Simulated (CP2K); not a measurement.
# SnO (tin(ii) oxide) at GFN1-xTB

Aim: the vertical electron affinity of SnO (tin(ii) oxide) at GFN1-xTB, from 2 runs. 

Program for the calculation: CP2K 2026.2.

6 further runs of the same task are left out: 3 that didn't finish, 3 set aside as unsound or not needed.

## Step 1: The system as given

SnO has 2 atoms, charge 0, and is taken as a singlet. As SMILES, `[O]=[Sn]`. The coordinates come from a PBE0-D4/def2-TZVP relaxation.

Bond lengths: O1–Sn2 1.818 Å.

## Step 2: A single-point energy at GFN1-xTB

molecule.xyz reads:

```xyz
2

O      0.000000     0.000000    -0.007080
Sn     0.000000     0.000000     1.810660
```

molecule.inp reads:

```
&GLOBAL
 PROJECT molecule
 RUN_TYPE ENERGY
 PRINT_LEVEL MEDIUM
&END GLOBAL
&FORCE_EVAL
 METHOD Quickstep
 &DFT
  &QS
   METHOD XTB
   EPS_DEFAULT 1.0E-10
   &XTB
    GFN_TYPE TBLITE
    &TBLITE
     METHOD GFN1
    &END TBLITE
    CHECK_ATOMIC_CHARGES F
   &END XTB
  &END QS
  # cluster boundary conditions
  &POISSON
   PERIODIC NONE
   POISSON_SOLVER ANALYTIC
  &END POISSON
  # SCF settings
  &SCF
   SCF_GUESS ATOMIC
   EPS_SCF 1.0E-06
   MAX_SCF 150
   ADDED_MOS 2
   &DIAGONALIZATION
    ALGORITHM STANDARD
   &END DIAGONALIZATION
   &MIXING
    METHOD DIRECT_P_MIXING
    ALPHA 0.4
   &END MIXING
   &SMEAR ON
    METHOD FERMI_DIRAC
    ELECTRONIC_TEMPERATURE [K] 300
   &END SMEAR
  &END SCF
  &PRINT
   &MOMENTS
    PERIODIC F
    REFERENCE COM
    MAX_MOMENT 1
   &END MOMENTS
   &MO ON
    ENERGIES T
    OCCUPATION_NUMBERS T
    NDIGITS 6
    &EACH
     QS_SCF 0
    &END EACH
    ADD_LAST NUMERIC
   &END MO
   &HIRSHFELD OFF
   &END HIRSHFELD
  &END PRINT
 &END DFT
 # structure
 &SUBSYS
  &CELL
   ABC 8 8 9.8
   PERIODIC NONE
  &END CELL
  &TOPOLOGY
   COORD_FILE_NAME molecule.xyz
   COORD_FILE_FORMAT XYZ
   &CENTER_COORDINATES
   &END CENTER_COORDINATES
  &END TOPOLOGY
 &END SUBSYS
&END FORCE_EVAL
```

The run is started by

```sh
$ OMP_NUM_THREADS=1 cp2k.psmp -i molecule.inp > molecule.out 2>&1
```

The log of the run:

```text
CP2K| version string:                                       CP2K version 2026.2
 CP2K| Input file name                                              molecule.inp

 GLOBAL| Basis set file name                                           BASIS_SET
 GLOBAL| Potential file name                                           POTENTIAL
 GLOBAL| Coordinate file name                                       molecule.xyz
 GLOBAL| Method name                                                        CP2K
 GLOBAL| Project name                                                   molecule
 GLOBAL| Run type                                                         ENERGY
 GLOBAL| FFT library                                                       FFTW3
 GLOBAL| Diagonalization library                                       ScaLAPACK
 GLOBAL| Global print level                                               MEDIUM
 GLOBAL| Total number of message passing processes                             1
 GLOBAL| Number of threads for this process                                    1
 GLOBAL| CPU model name                                                  UNKNOWN

 CELL| Volume [angstrom^3]:                                           627.200000
 CELL| Vector a [angstrom]:       8.000     0.000     0.000   |a| =     8.000000
 CELL| Vector b [angstrom]:       0.000     8.000     0.000   |b| =     8.000000
 CELL| Vector c [angstrom]:       0.000     0.000     9.800   |c| =     9.800000
 CELL| Angle (b,c), alpha [degree]:                                    90.000000
 CELL| Angle (a,c), beta  [degree]:                                    90.000000
 CELL| Angle (a,b), gamma [degree]:                                    90.000000
 CELL| Numerically orthorhombic:                                             YES
 CELL| Periodicity                                                          NONE

 GENERATE|  Preliminary Number of Bonds generated:                             0
 GENERATE|  Achieved consistency in connectivity generation.

                  #####   #####        #     #   #     #       #
                 #     # #     #      #    ##### #     #   # #####  ####
                 #     # #           #       #   ###   #       #   #    #
                 #     #  #####     #        #   #  #  #   #   #   ######
                 #   # #       #   #         #   #   # #   #   #   #
                 #    #  #     #  #          #   #  #  # # #   #    #   #
                  #### #  #####  #           #   ###   ##  #   #     ###

                                   GFN1-xTB
                                 Version 0.0
                            Johann V. Pototschnig

 xTB| Parameter file                                             xTB1_parameters
 xTB| Basis expansion STO-NG                                                   6
 xTB| Basis expansion STO-NG for Hydrogen                                      4
 xTB| Repulsive pair potential accuracy                               0.1000E-09
 xTB| Repulsive enhancement factor                                      0.000000
 xTB| Halogen interaction potential                                            T
 xTB| Halogen interaction potential cutoff radius                         20.000
 xTB| Nonbonded interactions                                                   F
 xTB| vdW potential type:                                              DFTD3(BJ)
 xTB| D3 Dispersion: Parameter                                         dftd3.dat
 xTB| Huckel constants ks kp kd                        1.850     2.250     2.000
 xTB| Huckel constants ksp k2sh                                  2.080     2.850
 xTB| Mataga-Nishimoto exponent                                            2.000
 xTB| Repulsion potential exponent                                         1.500
 xTB| Coordination number scaling kcn(s) kcn(p) kc     0.006    -0.003    -0.005
 xTB| Electronegativity scaling                                           -0.007
 xTB| Halogen potential scaling kxr kx2                          1.300     0.440
 xTB| SCC mixer:                                                       AUTO
 xTB| tblite accuracy:                                                 1.000E+00
 xTB| tblite SCC mixer damping:                                            0.400
 xTB| tblite SCC mixer iterations:                                           250
 xTB| tblite SCC mixer memory:                                               250
 xTB| tblite SCC mixer solver:                                         GVD
 xTB| tblite SCC mixer omega0:                                         1.000E-02
 xTB| tblite SCC mixer min weight:                                     1.000E+00
 xTB| tblite SCC mixer max weight:                                     1.000E+05
 xTB| tblite SCC mixer weight factor:                                  1.000E-02

 ATOMIC KIND INFORMATION

  1. Atomic kind: O                                     Number of atoms:       1

     Orbital Basis Set                                                 O _STO-6G

       Number of orbital shell sets:                                           2
       Number of orbital shells:                                               2
       Number of primitive Cartesian functions:                               12
       Number of Cartesian basis functions:                                    4
       Number of spherical basis functions:                                    4
       Norm type:                                                              3

     AE Potential information for                                         Oxygen
       Gaussian exponent of the core charge distribution:               3.753049
       Electronic configuration (s p d ...):                       2   4   0   0

  2. Atomic kind: Sn                                    Number of atoms:       1

     Orbital Basis Set                                                 Sn_STO-6G

       Number of orbital shell sets:                                           3
       Number of orbital shells:                                               3
       Number of primitive Cartesian functions:                               16
       Number of Cartesian basis functions:                                   10
       Number of spherical basis functions:                                    9
       Norm type:                                                              3

     AE Potential information for                                            Tin
       Gaussian exponent of the core charge distribution:               1.005986
       Electronic configuration (s p d ...):                       2   2   0   0

 MOLECULE KIND INFORMATION

 All atoms are their own molecule, skipping detailed information

 TOTAL NUMBERS AND MAXIMUM NUMBERS

  Total number of            - Atomic kinds:                                   2
                             - Atoms:                                          2
                             - Shell sets:                                     5
                             - Shells:                                         5
                             - Primitive Cartesian functions:                 28
                             - Cartesian basis functions:                     14
                             - Spherical basis functions:                     13

  Maximum angular momentum of the orbital basis functions:                     2

 MODULE QUICKSTEP: ATOMIC COORDINATES IN ANGSTROM

   Atom Kind Element         X             Y             Z       Z(eff)     Mass
      1    1 O     8      4.000000      4.000000      3.991130   6.0000  15.9994
      2    2 Sn   50      4.000000      4.000000      5.808870   4.0000 118.7100

 SCF PARAMETERS         Density guess:                                    ATOMIC
                        --------------------------------------------------------
                        max_scf:                                             150
                        max_scf_history:                                       0
                        max_diis:                                              4
                        --------------------------------------------------------
                        eps_scf:                                        1.00E-06
                        eps_scf_history:                                0.00E+00
                        eps_diis:                                       1.00E-01
                        eps_eigval:                                     1.00E-05
                        --------------------------------------------------------
                        level_shift [a.u.]:                             0.000000
                        added MOs                                         8    0
                        --------------------------------------------------------
                        Mixing method:                           DIRECT_P_MIXING
                        --------------------------------------------------------
                        Smear method:                                FERMI_DIRAC
                        Electronic temperature [K]:                        300.0
                        Electronic temperature [a.u.]:                  9.50E-04
                        Accuracy threshold:                             1.00E-10
                        --------------------------------------------------------
                        No outer SCF

 PW_GRID| Information for grid number                                          1
 PW_GRID| Cutoff [a.u.]                                                      1.0
 PW_GRID| spherical cutoff:                                                   NO
 PW_GRID|   Bounds   1             -4       3                Points:           8
 PW_GRID|   Bounds   2             -4       3                Points:           8
 PW_GRID|   Bounds   3             -4       4                Points:           9
 PW_GRID| Volume element (a.u.^3)   7.348         Volume (a.u.^3)      4232.5555
 PW_GRID| Grid span                                                    FULLSPACE

 POISSON| Solver                                                        ANALYTIC
 POISSON| Periodicity                                                       NONE

 Extrapolation method: initial_guess

 Number of electrons:                                                         10
 Number of occupied orbitals:                                                  5
 Number of molecular orbitals:                                                13

 Number of orbital functions:                                                 13
 Number of independent orbital functions:                                     13

 SCF WAVEFUNCTION OPTIMIZATION

  Step     Update method      Time    Convergence         Total energy    Change
  ------------------------------------------------------------------------------
     1 TBLite/Diag 0.40E+00    0.0     1.78370938         0.2749637995  2.75E-01
     2 TBLite/Diag 0.40E+00    0.0     1.93695417        -6.4373014651 -6.71E+00
     3 TBLite/Diag 0.40E+00    0.0     0.35698046        -6.8498253982 -4.13E-01
     4 TBLite/Diag 0.40E+00    0.0     0.15121978        -7.0259291820 -1.76E-01
     5 TBLite/Diag 0.40E+00    0.0     0.02903406        -7.0305061303 -4.58E-03
     6 TBLite/Diag 0.40E+00    0.0     0.35604406        -7.1520423663 -1.22E-01
     7 TBLite/Diag 0.40E+00    0.0     0.04028523        -7.1630480739 -1.10E-02
     8 TBLite/Diag 0.40E+00    0.0     0.01644783        -7.1658020311 -2.75E-03
     9 TBLite/Diag 0.40E+00    0.0     0.05187529        -7.1678756569 -2.07E-03
    10 TBLite/Diag 0.40E+00    0.0     0.02053424        -7.1682587202 -3.83E-04
    11 TBLite/Diag 0.40E+00    0.0     0.00619643        -7.1683097903 -5.11E-05
    12 TBLite/Diag 0.40E+00    0.0     0.00133157        -7.1683109503 -1.16E-06
    13 TBLite/Diag 0.40E+00    0.0     0.00051679        -7.1683112893 -3.39E-07
    14 TBLite/Diag 0.40E+00    0.0     0.00009255        -7.1683113021 -1.29E-08
    15 TBLite/Diag 0.40E+00    0.0     0.00000909        -7.1683113023 -1.57E-10
    16 TBLite/Diag 0.40E+00    0.0     0.00000008        -7.1683113023 -1.07E-14

  *** SCF run converged in    16 steps ***

  Core Hamiltonian energy:                                     -7.25158682612672
  Repulsive potential energy:                                   0.00963411300845
  Electrostatic energy:                                         0.07388509807393
  Self-consistent dispersion energy:                            0.00000000000000
  Non-self consistent dispersion energy:                       -0.00024368724183
  Correction for halogen bonding:                               0.00000000000000
  Electronic entropic energy:                                  -0.00000000000000
  Fermi energy:                                                -0.30881260098714

  Total energy:                                                -7.16831130228616
  Total energy (extrapolated to T->0):                         -7.16831130228616

 MULLIKEN POPULATION ANALYSIS

  # Atom   Element   Kind        Atomic population                    Net charge
       1     O          1                 6.596151                     -0.596151
       2     Sn         2                 3.403849                      0.596151
 # Total charge                          10.000000                     -0.000000

 TB_DIPOLE| Dipole type                                             non-periodic
 TB_DIPOLE| Ref. Point [Bohr]       7.55890453       7.55890453      10.56919574
 TB_DIPOLE| Moment [a.u.]           0.00000000       0.00000000       2.04779566
 TB_DIPOLE| Moment [Debye]          0.00000000       0.00000000       5.20497690
 TB_DIPOLE| Derivative [a.u.]       0.00000000       0.00000000       0.00000000

 MO| EIGENVALUES AND OCCUPATION NUMBERS
 MO|
 MO|  Index      Eigenvalue [a.u.]        Eigenvalue [eV]             Occupation
 MO|      1              -0.943681             -25.678854               2.000000
 MO|      2              -0.651455             -17.726994               2.000000
 MO|      3              -0.461209             -12.550135               2.000000
 MO|      4              -0.461209             -12.550135               2.000000
 MO|      5              -0.432259             -11.762365               2.000000
 MO|      6              -0.274570              -7.471417               0.000000
 MO|      7              -0.274570              -7.471417               0.000000
 MO|      8              -0.174282              -4.742464               0.000000
 MO|      9              -0.105865              -2.880737               0.000000
 MO|     10              -0.105865              -2.880737               0.000000
 MO|     11              -0.006554              -0.178342               0.000000
 MO|     12              -0.006554              -0.178342               0.000000
 MO|     13               0.558503              15.197640               0.000000
 MO| Sum:                                                              10.000000
 MO| E(Fermi):           -0.308813 a.u.         -8.403218 eV
 MO| Band gap:            0.157689 a.u.          4.290949 eV

 ENERGY| Total FORCE_EVAL ( QS ) energy [hartree]             -7.168311302286164

 MEMORY| Estimated peak process memory [MiB]                                 143

 -------------------------------------------------------------------------------
 ----                             MULTIGRID INFO                            ----
 -------------------------------------------------------------------------------
 total grid count     :           812              cutoff [a.u.]            1.00

 -------------------------------------------------------------------------------
 -                                                                             -
 -                                T I M I N G                                  -
 -                                                                             -
 -------------------------------------------------------------------------------
 SUBROUTINE                       CALLS  ASD         SELF TIME        TOTAL TIME
                                MAXIMUM       AVERAGE  MAXIMUM  AVERAGE  MAXIMUM
 CP2K                                 1  1.0    0.002    0.002    0.021    0.021
 qs_energies                          1  2.0    0.000    0.000    0.014    0.014
 scf_env_do_scf                       1  3.0    0.000    0.000    0.012    0.012
 scf_env_do_scf_inner_loop           16  4.0    0.001    0.001    0.012    0.012
 qs_scf_new_mos                      16  5.0    0.000    0.000    0.010    0.010
 calculate_dm_sparse                 17  6.0    0.000    0.000    0.007    0.007
 cp_dbcsr_plus_fm_fm_t               17  7.0    0.000    0.000    0.007    0.007
 dbcsr_multiply_generic              17  8.0    0.000    0.000    0.005    0.005
 qs_init_subsys                       1  2.0    0.001    0.001    0.003    0.003
 make_m2s                            34  9.0    0.000    0.000    0.003    0.003
 copy_dbcsr_to_fm                    33  6.4    0.000    0.000    0.002    0.002
 qs_diis_b_step                      15  6.0    0.000    0.000    0.002    0.002
 dbcsr_complete_redistribute         67  8.2    0.001    0.001    0.002    0.002
 copy_fm_to_dbcsr                    34  8.0    0.000    0.000    0.001    0.001
 topology_control                     1  2.0    0.000    0.000    0.001    0.001
 -------------------------------------------------------------------------------

 -------------------------------------------------------------------------------
```

It took 0.22 s on 1 thread of Arm Neoverse V2, shared host.

[end of part 1 of 2]
